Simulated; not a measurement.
# ZrNbP2: what a guessed cell relaxes into, part 2 of 2

The task: take a trial cell of ZrNbP2 to zero force and stress.

DFT PBE, scalar-relativistic, plane waves, PAW.

### 4 Relaxation on the finer mesh

The end of the coarse run is made exact in the group found at a tolerance of 0.06 Å and reduced to its primitive cell.

File input.yaml:

```yaml
crystal:
  lattice:
    - [4.5052830231, 0.0, 0.0]
    - [-2.2526415116, 3.9016895493, 0.0]
    - [0.0, 0.0, 5.0130187643]
  atoms:
    - { symbol: Zr, position: [0.0, 0.0, 0.0] }
    - { symbol: Nb, position: [0.0, 0.0, 0.5] }
    - { symbol: P, position: [0.3333333333, 0.6666666667, 0.5] }
    - { symbol: P, position: [0.6666666667, 0.3333333333, 0.5] }
basis:
  ecutwfc: 420
kpoints:
  mp_grid: { grid: [12, 12, 10] }
hamiltonian:
  xc: pbe
scf:
  occupations: { method: gaussian, width: 0.1 }
output:
  forces: true
  stress: true
  eigenvalues: true
  write_density: true
  write_potential: true
  elf: true
  volumetric_format: npy
relax:
  adjacent_minimum: "off"
  f_tol: 0.01
  max_steps: 80
  cell: { stress_tol: 0.05 }
```

Run with:

```console
$ dft run input.yaml --threads 1 --pin off --max-ram 2048MiB --backend cpu --events-out ev --progress --plain --runs-dir out
```

Log, cut to the lines that bear on the results:

```text
Warning: RAYON_NUM_THREADS=1 ignored (pool sized by the plan → 1); use --threads N
[...]
Pseudopotentials: kind: paw
Pseudopotential: Zr, paw, valence charge 12, recommended cutoff 420 eV (normal), Zr.paw
Pseudopotential: Nb, paw, valence charge 13, recommended cutoff 420 eV (normal), Nb.paw
Pseudopotential: P, paw, valence charge 5, recommended cutoff 420 eV (normal), P.paw
Functional definition: PBE
[...]
Crystal: 4 atoms, lattice volume = 88.120 Å³
Basis set: ecut = 420 eV, 1727 PW (Γ), exchange–correlation on 64×64×72 points (8 copies of the dense FFT grid, shifted against one another)
Bands: 22, of which v1, the nominal top of the filled ones, is band 18 counted from 1 (17 counted from 0)
Symmetry: 24 space group operations
Space group: P6/mmm (ITA 191), of the structure as read, at distance tolerance 4.4e-5 Å
k-points: 114 of 1440
[...]
--- Stress (GPa, compression-positive) ---
       -0.008950      -0.000000       0.000000
       -0.000000      -0.008950       0.000000
        0.000000       0.000000       0.007625
  P = ⅓ Tr σ = -0.0034 GPa (-0.034 kbar)
--- Band table (eV; the first three rows and the last of 114) ---
[... band rows left out ...]
[...]
--- Relaxed structure (4 steps of the walk, 4 accepted, 1 SCFs on fresh bases) ---
  F+E_penalty+E_count = -10245.21308936 eV   max|allowed force component| = 4.441e-16 eV/Å   (the final SCF, on the basis selected at the relaxed cell)
  cell:  # Å, volume = 89.1503 Å³
    - [4.473305193213916, 2.86625203803542e-11, 0.0]
    - [-2.2366525966317807, 3.873995936189777, 0.0]
    - [0.0, 0.0, 5.14440682857125]
  atoms:
    - { symbol: Zr, position: [-4.8025196720484e-35, 8.741087419035795e-35, 0.0] }
    - { symbol: Nb, position: [7.739554975298331e-35, 2.3138172579649323e-34, 0.5000000000000001] }
    - { symbol: P, position: [0.3333333333333333, 0.6666666666666669, 0.5000000000000001] }
    - { symbol: P, position: [0.6666666666666669, 0.33333333333333337, 0.5000000000000001] }
```

Run time: 20 s. Hardware: 1 thread of AMD EPYC 9R45 (Zen 5), shared host; peak memory 0.58 GiB.

Relaxation path:

```
step  E - E(step 1) (eV/cell)  largest force component (eV/Å)  pressure (GPa)  volume (Å³)
   1                   0.0000                          0.0000            0.23        88.12
   2                  -0.0235                          0.0000            0.08        88.82
   3                  -0.0266                          0.0000           -0.01        89.20
   4                  -0.0267                          0.0000           -0.01        89.15
   5                  -0.0270                          0.0000            0.00        89.15
```

Step 1 is the start. Step 5 repeats the geometry before it on a plane-wave basis chosen anew for that cell, so its energy need not be comparable with the rows above.

|  | before | after | change |
| --- | --- | --- | --- |
| a (Å) | 4.505 | 4.473 | -0.7 % |
| b (Å) | 4.505 | 4.473 | -0.7 % |
| c (Å) | 5.013 | 5.144 | +2.6 % |
| volume (Å³/atom) | 22.03 | 22.29 | +1.2 % |
| shortest distance (Å) | 2.507 | 2.572 | +2.6 % |
| space group (0.01 Å) | P6/mmm | P6/mmm | same |

The run keeps the 24 symmetry operations of the start, so it could not have lowered the symmetry.

Density in a lattice plane of the grid's cell (edges 4.47 and 4.47 Å, at 0.500 of the third edge), which holds Nb and P.

Ten even steps from '0' (0.06 e/Å³) to '9' (5.22 e/Å³):
```
998420000000000000125899
974210000000000000125899
531100011111110000124666
210001111011111000112332
000011110001111000001111
000011000001110000000000
000111000001100000000000
000110000011000000000000
000111001110000001111000
000111111100000111111100
000011110000001110011100
000000000000011000001100
000000000000110000011100
000000000001110000011000
011110000011110001111000
223321100011111011110001
566642100001111111000113
999852100000000000001247
999852100000000000002489
899731000000000000013799
```
Columns run along the first of these edges and rows up along the second, over one cell in 24 and 20 even steps from the bottom left corner. Atoms in the plane (fractional): Nb at (0.00, 0.00), P at (0.33, 0.67), P at (0.67, 0.33).

ELF in the same plane.

Ten even steps from '0' (0.01) to '9' (0.87):
```
368852235555555432258863
887533567777777642368887
864336898877898742368888
432479996446999742246676
224799851015999742223332
236898400015898532222222
457884000026886444555543
457863000257764467898865
456775445677545689999875
457899988865456888999875
457899998654577654457765
456889876446775200036875
434555544468862000048875
222222223589851000489863
223332224799951015899742
467664224799964469997423
888886324789877889863346
878886324677777776533578
336885223455555553225886
037874223444444432247873
```
Columns run along the first of these edges and rows up along the second, over one cell in 24 and 20 even steps from the bottom left corner. Atoms in the plane (fractional): Nb at (0.00, 0.00), P at (0.33, 0.67), P at (0.67, 0.33).

Both are smooth fields of the valence electrons: close to the nuclei they are not physical.

Maxima of ELF outside the ion cores: 0.88 in the shell around P, 0.7 Å from P; 0.87 on the P–Nb line, 0.9 Å from P.

### 5 Changing settings: ecutrho_ratio 4, hubbard.sites [{species: Nb, l: d, u_eff: 5.0}], hubbard.double_counting fll

File input.yaml:

```yaml
crystal:
  lattice:
    - [4.4733051932, 0.0, 0.0]
    - [-2.2366525966, 3.8739959362, 0.0]
    - [0.0, 0.0, 5.1444068286]
  atoms:
    - { symbol: Zr, position: [0.0, 0.0, 0.0] }
    - { symbol: Nb, position: [0.0, 0.0, 0.5] }
    - { symbol: P, position: [0.3333333333, 0.6666666667, 0.5] }
    - { symbol: P, position: [0.6666666667, 0.3333333333, 0.5] }
basis:
  ecutwfc: 420
  ecutrho_ratio: 4
kpoints:
  mp_grid: { grid: [12, 12, 10] }
hamiltonian:
  xc: pbe
  hubbard: { sites: [{ species: Nb, l: d, u_eff: 5.0 }], double_counting: fll }
scf:
  occupations: { method: gaussian, width: 0.1 }
output:
  forces: true
  eigenvalues: true
  stress: true
```

Run with:

```console
$ dft run input.yaml --threads 1 --pin off --max-ram 2048MiB --backend cpu --events-out ev --progress --plain --runs-dir out
```

Log, cut to the lines that bear on the results:

```text
Warning: RAYON_NUM_THREADS=1 ignored (pool sized by the plan → 1); use --threads N
Zr: projections on atomic orbitals take those of the free atom [Ar 3d10] 4s2 4p6 4d2 5s2, of charge +0.00 (hamiltonian.pseudopotentials.projection_atoms); the dataset's partial waves leave at most 4.4e-6 of an orbital's norm unspanned inside its sphere
Nb: projections on atomic orbitals take those of the free atom [Ar 3d10] 4s2 4p6 4d4 5s1, of charge +0.00 (hamiltonian.pseudopotentials.projection_atoms); the dataset's partial waves leave at most 4.9e-6 of an orbital's norm unspanned inside its sphere
P: projections on atomic orbitals take those of the free atom [Ne] 3s2 3p3, of charge +0.00 (hamiltonian.pseudopotentials.projection_atoms); the dataset's partial waves leave at most 1.0e-7 of an orbital's norm unspanned inside its sphere
[...]
[... 1 set-up line as earlier in the session ...]
[...]
SCF iter  11: F=-10239.010970 eV  HF=-10239.010970 eV  |F-HF|=3.92e-9  |Δ(HF+E_count)|=   6.38e-9  Δρ=3.35e-6  dr2=1.79e-8  ethr=2.86e-10  ⟨swp⟩=6.7  Hψ=10847  notcnv=0
[...]
SCF converged after 11 iterations
Free energy (F): -10239.010970 eV
[...]
E sigma→0 (E₀):  -10239.001065 eV
Entropy (-TS):   -0.019809 eV (-4.952 meV/atom)
Fermi energy:    10.303087 eV
[...]
--- Forces (eV/Å), atoms counted from 1 ---
  atom   1  Zr     0.00000000     0.00000000     0.00000000
  atom   2  Nb     0.00000000     0.00000000     0.00000000
  atom   3  P     -0.00000000     0.00000000     0.00000000
  atom   4  P     -0.00000000    -0.00000000     0.00000000
[...]
--- Stress (GPa, compression-positive) ---
        0.649894       0.000000       0.000000
        0.000000       0.649894       0.000000
        0.000000       0.000000       1.462261
  P = ⅓ Tr σ = 0.9207 GPa (9.207 kbar)
--- Band table (eV; the first three rows and the last of 114) ---
[... band rows left out ...]
[...]
Occupation matrices written to <dir>
```

It took 6.3 s on 1 thread of AMD EPYC 9R45 (Zen 5), shared host; peak memory 0.72 GiB.

| run | ending | energy change | pressure (GPa) | gap (eV) | force (eV/Å) | cycles | time |
| --- | --- | --- | --- | --- | --- | --- | --- |
| step 4 | converged | 0 | 0.0 | 0.00 | 0.00 | - | 20 s |
| variant | converged | +1.55 eV/atom (U changed: no physical gain or loss) | 0.9 | 0.00 | 0.00 | 11 | 6.3 s |

Changing the numerical grids and Hubbard U moves the energy by +1.55 eV/atom, and the pressure goes from 0.0 to 0.9 GPa. The U term adds an energy of its own, so the shift says nothing about which run is better.

### 6 Outcome

The summary covers parts 1 to 2. Changes of volume or cell count from the first structure of part 1.

| quantity | value |
| --- | --- |
| symmetry at the end (tolerance 0.05 Å) | space group P6/mmm (No. 191) |
| conventional cell | a = 4.473 Å, b = 4.473 Å, c = 5.144 Å, α = 90.00°, β = 90.00°, γ = 120.00° |
| volume | 22.29 Å³/atom |
| energy over the elements, black P | +0.57 eV/atom |
| gap on the mesh | none (metal) |

In words: The space group P6/mmm (No. 191) is kept, and the volume per atom grows by 0.6 % from the first guess. With a positive formation energy it can't be a ground state. No finished test with a distortion of lower symmetry is shown, so the end may be a saddle point.
